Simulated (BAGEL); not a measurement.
**BN2H3O (SMILES NBN=O) at RI-MP2/6-311+G(d,p) (density fitting with qzvpp-jkfit)**

Aim: the energy change on altering one bond length of BN2H3O at RI-MP2/6-311+G** (density fitting with qzvpp-jkfit), from 2 runs. 

Program for the calculation: BAGEL 1.2.2.

1 further run of the same task is left out (set aside as unsound or not needed).

**1. The system as given**

BN2H3O has 7 atoms, charge 0, and is taken as a singlet. As SMILES, `NBN=O`. The shape is that of a GFN2-xTB optimisation. This is one conformer, not always the lowest.

Bond lengths: N1–B2 1.411 Å, B2–N3 1.326 Å, N3–O4 1.205 Å, N1–H5 1.001 Å, N1–H6 1.002 Å, B2–H7 1.177 Å. Angles: N1–B2–N3 128.4°, B2–N3–O4 167.1°, N1–B2–H7 122.7°, N3–B2–H7 108.9°, B2–N1–H5 122.7°, B2–N1–H6 123.0°, H5–N1–H6 114.0°.

**2. The energy at RI-MP2/6-311+G(d,p) (density fitting with qzvpp-jkfit)**

job.json

```json
{ "bagel" : [

{
  "title" : "molecule",
  "basis" : "6-311+gss.json",
  "df_basis" : "qzvpp-jkfit",
  "angstrom" : true,
  "geometry" : [
    { "atom" : "N", "xyz" : [      -0.784880,       0.812420,      -0.165400 ] },
    { "atom" : "B", "xyz" : [       0.263760,      -0.125890,      -0.272270 ] },
    { "atom" : "N", "xyz" : [       0.680290,      -1.001610,       0.632390 ] },
    { "atom" : "O", "xyz" : [       1.269260,      -1.825240,       1.286200 ] },
    { "atom" : "H", "xyz" : [      -1.026970,       1.440160,      -0.906780 ] },
    { "atom" : "H", "xyz" : [      -1.286590,       0.975180,       0.686960 ] },
    { "atom" : "H", "xyz" : [       0.885130,      -0.275010,      -1.261110 ] }
  ]
},

{
  "title" : "hf"
},

{
  "title" : "mp2",
  "ncore" : 4
}

]}
```

The basis set 6-311+G** is read from a file made from the Basis Set Exchange's data (not shown).

Started as:

```sh
$ BAGEL_NUM_THREADS=1 BAGEL job.json > job.out
```

What it wrote:

```text
* using 1 threads per process

  ===============================================================
  ===============================================================

  *** Geometry ***

  { "atom" : "N", "xyz" : [     -1.483208,      1.535251,     -0.312561 ] },
  { "atom" : "B", "xyz" : [      0.498434,     -0.237898,     -0.514516 ] },
  { "atom" : "N", "xyz" : [      1.285562,     -1.892769,      1.195044 ] },
  { "atom" : "O", "xyz" : [      2.398554,     -3.449204,      2.430566 ] },
  { "atom" : "H", "xyz" : [     -1.940692,      2.721508,     -1.713566 ] },
  { "atom" : "H", "xyz" : [     -2.431303,      1.842823,      1.298166 ] },
  { "atom" : "H", "xyz" : [      1.672653,     -0.519694,     -2.383153 ] },

  Number of auxiliary basis functions:      360

  Since a DF basis is specified, we compute 2- and 3-index integrals:
    o Being stored without compression. Storage requirement is 0.032 GB

  Number of basis functions:      106
  Number of electrons      :       30

    * METHOD: MOLECULE                             0.13

  *** RHF ***

  === Nuclear Repulsion ===
   100.8775602462

      * DIIS with orbital gradients will be used.

  === RHF iteration (6-311+gss.json) ===
      0       -209.83161843          0.03052456           0.03
      1       -210.05371721          0.01977640           0.03
      2       -210.16944284          0.00360465           0.03
      3       -210.17444043          0.00214553           0.03
      4       -210.17631249          0.00038615           0.03
      5       -210.17650527          0.00016445           0.03
      6       -210.17654049          0.00007300           0.03
      7       -210.17654721          0.00003093           0.03
      8       -210.17654877          0.00001873           0.03
      9       -210.17654983          0.00001471           0.03
     10       -210.17655068          0.00001280           0.03
     11       -210.17655194          0.00001056           0.03
     12       -210.17655325          0.00000666           0.03
     13       -210.17655383          0.00000291           0.03
     14       -210.17655391          0.00000120           0.03
     15       -210.17655391          0.00000060           0.03
     16       -210.17655391          0.00000032           0.03
     17       -210.17655391          0.00000016           0.03
     18       -210.17655391          0.00000012           0.03
     19       -210.17655391          0.00000009           0.03
     20       -210.17655391          0.00000008           0.03
     21       -210.17655391          0.00000007           0.03
     22       -210.17655391          0.00000004           0.03
     23       -210.17655391          0.00000002           0.03
     24       -210.17655391          0.00000001           0.03
     25       -210.17655391          0.00000001           0.03
    * SCF iteration converged.

    * Permanent dipole moment:
           (    0.596151,    -0.826670,     0.286019) a.u.

    * METHOD: HF                                   0.99

  *** RHF ***

  === Nuclear Repulsion ===
   100.8775602462

      * DIIS with orbital gradients will be used.

  === RHF iteration (6-311+gss.json) ===
      0       -210.17655391          0.00000000           0.03
    * SCF iteration converged.

    * Permanent dipole moment:
           (    0.596151,    -0.826670,     0.286019) a.u.

  === DF-MP2 calculation ===

    * freezing 4 orbitals
    * 3-index integral transformation done
    * assembly done

      MP2 correlation energy:   -0.6417145506      0.03

      MP2 total energy:       -210.8182684627

    * METHOD: MP2                                  0.11

  ===============================================================
```

Run time: 1.4 s. Hardware: 1 thread of Arm Neoverse V2, shared host; peak memory 0.11 GiB.

**3. The distorted shape at the same level**

input.json

```json
{ "bagel": [

{
  "title": "molecule",
  "basis": "6-311+gss.json",
  "df_basis": "qzvpp-jkfit",
  "angstrom": true,
  "geometry": [
    { "atom": "N", "xyz": [      -0.961583,       1.059526,      -0.361557 ] },
    { "atom": "B", "xyz": [       0.087057,       0.121216,      -0.468427 ] },
    { "atom": "N", "xyz": [       0.503587,      -0.754504,       0.436233 ] },
    { "atom": "O", "xyz": [       1.269260,      -1.825240,       1.286200 ] },
    { "atom": "H", "xyz": [      -1.203673,       1.687266,      -1.102937 ] },
    { "atom": "H", "xyz": [      -1.463293,       1.222286,       0.490803 ] },
    { "atom": "H", "xyz": [       0.708427,      -0.027904,      -1.457267 ] }
  ]
},

{ "title": "hf" },

{ "title": "mp2", "ncore": 4 }

]}
```

The basis set 6-311+G** is read from a file made from the Basis Set Exchange's data (not shown).

Started as:

```sh
$ BAGEL_NUM_THREADS=1 BAGEL input.json > input.out
```

What it wrote:

```text
* using 1 threads per process

  ===============================================================
  ===============================================================

  *** Geometry ***

  { "atom" : "N", "xyz" : [     -1.817129,      2.002214,     -0.683244 ] },
  { "atom" : "B", "xyz" : [      0.164514,      0.229065,     -0.885199 ] },
  { "atom" : "N", "xyz" : [      0.951642,     -1.425806,      0.824361 ] },
  { "atom" : "O", "xyz" : [      2.398554,     -3.449204,      2.430566 ] },
  { "atom" : "H", "xyz" : [     -2.274612,      3.188471,     -2.084249 ] },
  { "atom" : "H", "xyz" : [     -2.765223,      2.309786,      0.927483 ] },
  { "atom" : "H", "xyz" : [      1.338733,     -0.052731,     -2.753836 ] },

  Number of auxiliary basis functions:      360

  Since a DF basis is specified, we compute 2- and 3-index integrals:
    o Being stored without compression. Storage requirement is 0.032 GB

  Number of basis functions:      106
  Number of electrons      :       30

    * METHOD: MOLECULE                             0.13

  *** RHF ***

  === Nuclear Repulsion ===
    93.1344918857

      * DIIS with orbital gradients will be used.

  === RHF iteration (6-311+gss.json) ===
      0       -209.64889486          0.03215028           0.03
      1       -209.75603435          0.02869918           0.03
      2       -210.01116042          0.00959558           0.03
      3       -210.04175776          0.00272295           0.03
      4       -210.04838824          0.00111544           0.03
      5       -210.05052053          0.00068277           0.03
      6       -210.05169267          0.00038537           0.03
      7       -210.05217178          0.00013961           0.03
      8       -210.05222199          0.00005002           0.03
      9       -210.05222573          0.00002499           0.03
     10       -210.05222647          0.00001548           0.03
     11       -210.05222696          0.00001246           0.03
     12       -210.05222733          0.00001013           0.03
     13       -210.05222778          0.00000713           0.03
     14       -210.05222809          0.00000514           0.03
     15       -210.05222821          0.00000409           0.03
     16       -210.05222831          0.00000311           0.03
     17       -210.05222838          0.00000198           0.03
     18       -210.05222840          0.00000150           0.03
     19       -210.05222841          0.00000111           0.03
     20       -210.05222841          0.00000079           0.03
     21       -210.05222842          0.00000054           0.03
     22       -210.05222842          0.00000038           0.03
     23       -210.05222842          0.00000031           0.03
     24       -210.05222842          0.00000028           0.03
     25       -210.05222842          0.00000022           0.03
     26       -210.05222842          0.00000017           0.03
     27       -210.05222842          0.00000013           0.03
     28       -210.05222842          0.00000010           0.03
     29       -210.05222842          0.00000007           0.03
     30       -210.05222842          0.00000004           0.03
     31       -210.05222842          0.00000002           0.03
     32       -210.05222842          0.00000001           0.03
     33       -210.05222842          0.00000001           0.03
     34       -210.05222842          0.00000001           0.03
    * SCF iteration converged.

    * Permanent dipole moment:
           (    0.922814,    -1.361085,     0.780708) a.u.

    * METHOD: HF                                   1.30

  *** RHF ***

  === Nuclear Repulsion ===
    93.1344918857

      * DIIS with orbital gradients will be used.

  === RHF iteration (6-311+gss.json) ===
      0       -210.05222842          0.00000001           0.03
    * SCF iteration converged.

    * Permanent dipole moment:
           (    0.922814,    -1.361084,     0.780708) a.u.

  === DF-MP2 calculation ===

    * freezing 4 orbitals
    * 3-index integral transformation done
    * assembly done

      MP2 correlation energy:   -0.6375565565      0.03

      MP2 total energy:       -210.6897849744

    * METHOD: MP2                                  0.11

  ===============================================================
```

Run time: 1.7 s. Hardware: 1 thread of Arm Neoverse V2, shared host; peak memory 0.11 GiB.

**4. Summary of results**

Level: RI-MP2/6-311+G** (density fitting with qzvpp-jkfit), 4 core orbitals frozen.

```
                                                         quantity          value
                                        first shape: total energy  -210.81827 Eh
         first shape: correlation energy (4 core orbitals frozen)     -641.7 mEh
                                    distorted shape: total energy  -210.68978 Eh
     distorted shape: correlation energy (4 core orbitals frozen)     -637.6 mEh
energy change with the N3–O4 bond stretched from 1.205 to 1.567 Å       3.496 eV
```

**Reading.** With the N3–O4 bond stretched from 1.205 to 1.567 Å the energy rises by 3.50 eV (337 kJ/mol). The first shape isn't relaxed at this level, so the change isn't measured from a minimum.
